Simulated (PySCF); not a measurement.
# From one method to the next for BeI

Starting from one script, swap the method and compare what comes out for BeI.

The runs use PySCF 2.14.0; each script names its method and basis.

2 further runs of the same task are left out: 2 for a known fault of the program.

**1. Where the work starts**

BeI: 2 atoms, charge 0, spin multiplicity 2.

Bond lengths: Be1–I2 2.005 Å.

**2. Base script**

input.py

```python
from pyscf import gto, scf

mol = gto.M(
    atom='Be 0 0 0; I 0 0 2.005',
    basis='def2-svp',
    ecp={'I': 'def2-svp'},
    charge=0,
    spin=1,
    verbose=4,
)
mf = scf.ROHF(mol)
mf.kernel()
mf.dip_moment()
print('orbital energies (hartree):', mf.mo_energy[..., max(0, mol.nelec[1]-3):mol.nelec[0]+3].round(4))
```

The run is started by

```
> OMP_NUM_THREADS=1 python input.py
```

Output (excerpt; [...] marks lines left out):

```text
[lines on the frontier levels of each cycle are left out]
PySCF version 2.14.0

[INPUT] verbose = 4
[INPUT] num. atoms = 2
[INPUT] num. electrons = 29
[INPUT] charge = 0
[INPUT] spin (= nelec alpha-beta = 2S) = 1
[INPUT] symmetry False subgroup None
[INPUT] Mole.unit = angstrom
[INPUT] Symbol           X                Y                Z      unit          X                Y                Z       unit  Magmom
[INPUT]  1 Be     0.000000000000   0.000000000000   0.000000000000 AA    0.000000000000   0.000000000000   0.000000000000 Bohr   0.0
[INPUT]  2 I      0.000000000000   0.000000000000   2.005000000000 AA    0.000000000000   0.000000000000   3.788900879753 Bohr   0.0

nuclear repulsion = 26.3928783501247
number of shells = 15
number of NR pGTOs = 80
number of NR cGTOs = 35
basis = def2-svp
ecp = {'I': 'def2-svp'}

******** <class 'pyscf.scf.rohf.ROHF'> ********
method = ROHF
initial guess = minao
damping factor = 0
level_shift factor = 0
DIIS = <class 'pyscf.scf.diis.CDIIS'>
diis_start_cycle = 1
diis_space = 8
diis_damp = 0
SCF conv_tol = 1e-09
SCF conv_tol_grad = None
SCF max_cycles = 50
direct_scf = True
direct_scf_tol = 1e-13
num. doubly occ = 14  num. singly occ = 1
Set gradient conv threshold to 3.16228e-05
init E= -279.555951960449
cycle= 1 E= -310.228170598556  delta_E= -30.7  |g|= 2.13  |ddm|= 5.54
cycle= 2 E= -310.824924902408  delta_E= -0.597  |g|= 1.17  |ddm|= 3.89
cycle= 3 E= -311.248429578568  delta_E= -0.424  |g|= 0.187  |ddm|= 1.35
cycle= 4 E= -311.272193315665  delta_E= -0.0238  |g|= 0.0395  |ddm|= 0.455
cycle= 5 E= -311.274213268367  delta_E= -0.00202  |g|= 0.011  |ddm|= 0.14
cycle= 6 E= -311.274369411097  delta_E= -0.000156  |g|= 0.00215  |ddm|= 0.0459
cycle= 7 E= -311.27437483617  delta_E= -5.43e-06  |g|= 0.000567  |ddm|= 0.00698
cycle= 8 E= -311.274375216029  delta_E= -3.8e-07  |g|= 0.000176  |ddm|= 0.00225
cycle= 9 E= -311.274375258895  delta_E= -4.29e-08  |g|= 4.48e-05  |ddm|= 0.00081
cycle= 10 E= -311.274375261003  delta_E= -2.11e-09  |g|= 4.8e-06  |ddm|= 0.00022
cycle= 11 E= -311.274375261025  delta_E= -2.23e-11  |g|= 7.35e-07  |ddm|= 1.72e-05
Extra cycle  E= -311.274375261026  delta_E= -3.41e-13  |g|= 2.32e-07  |ddm|= 2.18e-06
converged SCF energy = -311.274375261026
Dipole moment(X, Y, Z, Debye): -0.00000,  0.00000, -0.12447
orbital energies (hartree): [-0.4815 -0.3969 -0.3969 -0.1207  0.0731  0.0731  0.1361]
```

It took 0.86 s on 1 thread of Arm Neoverse V1, shared host; peak memory 0.11 GiB.

In short: E(SCF) = -311.274375 Eh, 11 cycles, μ = 0.12 D.

The bond length is a typed value, not an optimised one.

**3. Population analysis**

Edit 1 changes step after the SCF: none → analyze.

Changes to input.py since step 2:

```diff
@@ -12,2 +12,3 @@
 mf.kernel()
+mf.mulliken_pop()
 mf.dip_moment()
```

The run is started by

```
> OMP_NUM_THREADS=1 python input.py
```

Output (excerpt; [...] marks lines left out):

```text
[lines on the frontier levels of each cycle are left out]
[... 36 set-up lines left out, the same as in an earlier log ...]
init E= -279.555951960449
cycle= 1 E= -310.228170598556  delta_E= -30.7  |g|= 2.13  |ddm|= 5.54
cycle= 2 E= -310.824924902408  delta_E= -0.597  |g|= 1.17  |ddm|= 3.89
cycle= 3 E= -311.248429578568  delta_E= -0.424  |g|= 0.187  |ddm|= 1.35
cycle= 4 E= -311.272193315665  delta_E= -0.0238  |g|= 0.0395  |ddm|= 0.455
cycle= 5 E= -311.274213268367  delta_E= -0.00202  |g|= 0.011  |ddm|= 0.14
cycle= 6 E= -311.274369411097  delta_E= -0.000156  |g|= 0.00215  |ddm|= 0.0459
cycle= 7 E= -311.27437483617  delta_E= -5.43e-06  |g|= 0.000567  |ddm|= 0.00698
cycle= 8 E= -311.274375216029  delta_E= -3.8e-07  |g|= 0.000176  |ddm|= 0.00225
cycle= 9 E= -311.274375258895  delta_E= -4.29e-08  |g|= 4.48e-05  |ddm|= 0.00081
cycle= 10 E= -311.274375261003  delta_E= -2.11e-09  |g|= 4.8e-06  |ddm|= 0.00022
cycle= 11 E= -311.274375261025  delta_E= -2.23e-11  |g|= 7.35e-07  |ddm|= 1.72e-05
Extra cycle  E= -311.274375261026  delta_E= -3.41e-13  |g|= 2.32e-07  |ddm|= 2.18e-06
converged SCF energy = -311.274375261026
 ** Mulliken pop  **
pop of  0 Be 1s           1.99332
pop of  0 Be 2s           0.74804
pop of  0 Be 3s           0.16000
pop of  0 Be 2px          0.08865
pop of  0 Be 2py          0.08865
pop of  0 Be 2pz          0.52144
pop of  0 Be 3px          0.02686
pop of  0 Be 3py          0.02686
pop of  0 Be 3pz          0.08910
pop of  1 I 4s            1.82632
pop of  1 I 5s            0.21830
pop of  1 I 6s            1.20001
pop of  1 I 7s            0.70079
pop of  1 I 4px           0.97352
pop of  1 I 4py           0.97352
pop of  1 I 4pz           0.97510
pop of  1 I 5px           1.04525
pop of  1 I 5py           1.04525
pop of  1 I 5pz           1.04240
pop of  1 I 6px           0.89390
pop of  1 I 6py           0.89390
pop of  1 I 6pz           0.87012
pop of  1 I 7px           0.96598
pop of  1 I 7py           0.96598
pop of  1 I 7pz           0.63791
pop of  1 I 4dxy          1.96479
pop of  1 I 4dyz          1.96313
pop of  1 I 4dz^2         1.96201
pop of  1 I 4dxz          1.96313
pop of  1 I 4dx2-y2       1.96479
pop of  1 I 5dxy          0.03521
pop of  1 I 5dyz          0.04270
pop of  1 I 5dz^2         0.05514
pop of  1 I 5dxz          0.04270
pop of  1 I 5dx2-y2       0.03521
 ** Mulliken atomic charges  **
charge of    0Be =      0.25707
charge of    1I =     -0.25707
Dipole moment(X, Y, Z, Debye): -0.00000,  0.00000, -0.12447
orbital energies (hartree): [-0.4815 -0.3969 -0.3969 -0.1207  0.0731  0.0731  0.1361]
```

Run time: 0.82 s. Hardware: 1 thread of Arm Neoverse V1, shared host.

Result: E(SCF) = -311.274375 Eh (no change), 11 cycles, μ = 0.12 D.

**4. MP2 (UHF)**

Edit 2 changes step after the SCF: none → mp2; SCF type: ROHF → UHF; frozen orbitals: none → 4.

input.py

```python
from pyscf import gto, scf, mp

mol = gto.M(
    atom='Be 0 0 0; I 0 0 2.005',
    basis='def2-svp',
    ecp={'I': 'def2-svp'},
    charge=0,
    spin=1,
    verbose=4,
)
mf = scf.UHF(mol)
mf.kernel()
mp.MP2(mf, frozen=4).kernel()
mf.dip_moment()
print('orbital energies (hartree):', [e[max(0, n-3):n+3].round(4) for e, n in zip(mf.mo_energy, mol.nelec)])
```

The run is started by

```
> OMP_NUM_THREADS=1 python input.py
```

Output:

```text
[... 20 set-up lines left out, the same as in an earlier log ...]
******** <class 'pyscf.scf.uhf.UHF'> ********
method = UHF
[... 12 set-up lines left out, the same as in an earlier log ...]
number electrons alpha = 15  beta = 14
[... 1 set-up line left out, the same as in an earlier log ...]
init E= -279.555951960449
[... the frontier-level lines of each cycle are left out ...]

cycle= 1 E= -310.228170598556  delta_E= -30.7  |g|= 1.54  |ddm|= 5.54
cycle= 2 E= -310.961121445548  delta_E= -0.733  |g|= 0.775  |ddm|= 3.81
cycle= 3 E= -311.259968624334  delta_E= -0.299  |g|= 0.103  |ddm|= 1.09
cycle= 4 E= -311.272556256183  delta_E= -0.0126  |g|= 0.0307  |ddm|= 0.278
cycle= 5 E= -311.274486655066  delta_E= -0.00193  |g|= 0.0119  |ddm|= 0.126
cycle= 6 E= -311.274855899823  delta_E= -0.000369  |g|= 0.0023  |ddm|= 0.0817
cycle= 7 E= -311.274869215146  delta_E= -1.33e-05  |g|= 0.00075  |ddm|= 0.0152
cycle= 8 E= -311.274870830163  delta_E= -1.62e-06  |g|= 0.000234  |ddm|= 0.00403
cycle= 9 E= -311.274871006542  delta_E= -1.76e-07  |g|= 7.28e-05  |ddm|= 0.00099
cycle= 10 E= -311.274871022625  delta_E= -1.61e-08  |g|= 2.19e-05  |ddm|= 0.000303
cycle= 11 E= -311.274871024098  delta_E= -1.47e-09  |g|= 6.85e-06  |ddm|= 9.95e-05
cycle= 12 E= -311.274871024257  delta_E= -1.6e-10  |g|= 2.71e-06  |ddm|= 3.1e-05
Extra cycle  E= -311.274871024275  delta_E= -1.77e-11  |g|= 1.65e-06  |ddm|= 7.62e-06
converged SCF energy = -311.274871024275  <S^2> = 0.75423875  2S+1 = 2.0042343

******** <class 'pyscf.mp.ump2.UMP2'> ********
nocc = (np.int64(11), np.int64(10)), nmo = (31, 31)
frozen orbitals 4
E(UMP2) = -311.405984571855  E_corr = -0.131113547579535
E(SCS-UMP2) = -311.396869098024  E_corr = -0.121998073748803
E_corr(same-spin) = -0.0407748269384306
E_corr(oppo-spin) = -0.0903387206411047
Dipole moment(X, Y, Z, Debye): -0.00000,  0.00000, -0.10287
orbital energies (hartree): [array([-0.3966, -0.3966, -0.3181,  0.052 ,  0.052 ,  0.1277]), array([-0.4768, -0.3978, -0.3978,  0.0364,  0.0939,  0.0939])]
```

Wall time 1.1 s (1 thread of Arm Neoverse V1, shared host).

This run: E(SCF) = -311.274871 Eh (-0.0135 eV from the base), 12 cycles, E(MP2) − E(SCF) = -0.13111 Eh, ⟨S²⟩ = 0.754, μ = 0.10 D (of the SCF density).

**5. Polarisability (UHF)**

Edit 3 changes step after the SCF: none → polarizability; SCF type: ROHF → UHF.

input.py

```python
from pyscf import gto, scf
from pyscf.prop.polarizability import uhf as pol

mol = gto.M(
    atom='Be 0 0 0; I 0 0 2.005',
    basis='def2-svp',
    ecp={'I': 'def2-svp'},
    charge=0,
    spin=1,
    verbose=4,
)
mf = scf.UHF(mol)
mf.kernel()
print('polarizability (a.u.)')
print(pol.Polarizability(mf).polarizability().round(4))
mf.dip_moment()
print('orbital energies (hartree):', [e[max(0, n-3):n+3].round(4) for e, n in zip(mf.mo_energy, mol.nelec)])
```

The run is started by

```
> OMP_NUM_THREADS=1 python input.py
```

Output:

```text
[... 36 set-up lines left out, the same as in an earlier log ...]
init E= -279.555951960449
[... the frontier-level lines of each cycle are left out ...]

cycle= 1 E= -310.228170598556  delta_E= -30.7  |g|= 1.54  |ddm|= 5.54
cycle= 2 E= -310.961121445548  delta_E= -0.733  |g|= 0.775  |ddm|= 3.81
cycle= 3 E= -311.259968624334  delta_E= -0.299  |g|= 0.103  |ddm|= 1.09
cycle= 4 E= -311.272556256183  delta_E= -0.0126  |g|= 0.0307  |ddm|= 0.278
cycle= 5 E= -311.274486655066  delta_E= -0.00193  |g|= 0.0119  |ddm|= 0.126
cycle= 6 E= -311.274855899823  delta_E= -0.000369  |g|= 0.0023  |ddm|= 0.0817
cycle= 7 E= -311.274869215146  delta_E= -1.33e-05  |g|= 0.00075  |ddm|= 0.0152
cycle= 8 E= -311.274870830163  delta_E= -1.62e-06  |g|= 0.000234  |ddm|= 0.00403
cycle= 9 E= -311.274871006542  delta_E= -1.76e-07  |g|= 7.28e-05  |ddm|= 0.00099
cycle= 10 E= -311.274871022625  delta_E= -1.61e-08  |g|= 2.19e-05  |ddm|= 0.000303
cycle= 11 E= -311.274871024098  delta_E= -1.47e-09  |g|= 6.85e-06  |ddm|= 9.95e-05
cycle= 12 E= -311.274871024257  delta_E= -1.6e-10  |g|= 2.71e-06  |ddm|= 3.1e-05
Extra cycle  E= -311.274871024275  delta_E= -1.77e-11  |g|= 1.65e-06  |ddm|= 7.62e-06
converged SCF energy = -311.274871024275  <S^2> = 0.75423875  2S+1 = 2.0042343
polarizability (a.u.)
Isotropic polarizability 44.7997168527
Polarizability anisotropy 11.3177393665
[[41.0271 -0.     -0.    ]
 [-0.     41.0271 -0.    ]
 [-0.     -0.     52.3449]]
Dipole moment(X, Y, Z, Debye): -0.00000,  0.00000, -0.10287
orbital energies (hartree): [array([-0.3966, -0.3966, -0.3181,  0.052 ,  0.052 ,  0.1277]), array([-0.4768, -0.3978, -0.3978,  0.0364,  0.0939,  0.0939])]
```

Wall time 1.1 s (1 thread of Arm Neoverse V1, shared host).

Result: E(SCF) = -311.274871 Eh (-0.0135 eV from the base), 12 cycles, ⟨S²⟩ = 0.754, μ = 0.10 D, α(xx, yy, zz) = 41.0, 41.0, 52.3 bohr³.

[end of part 1 of 2]
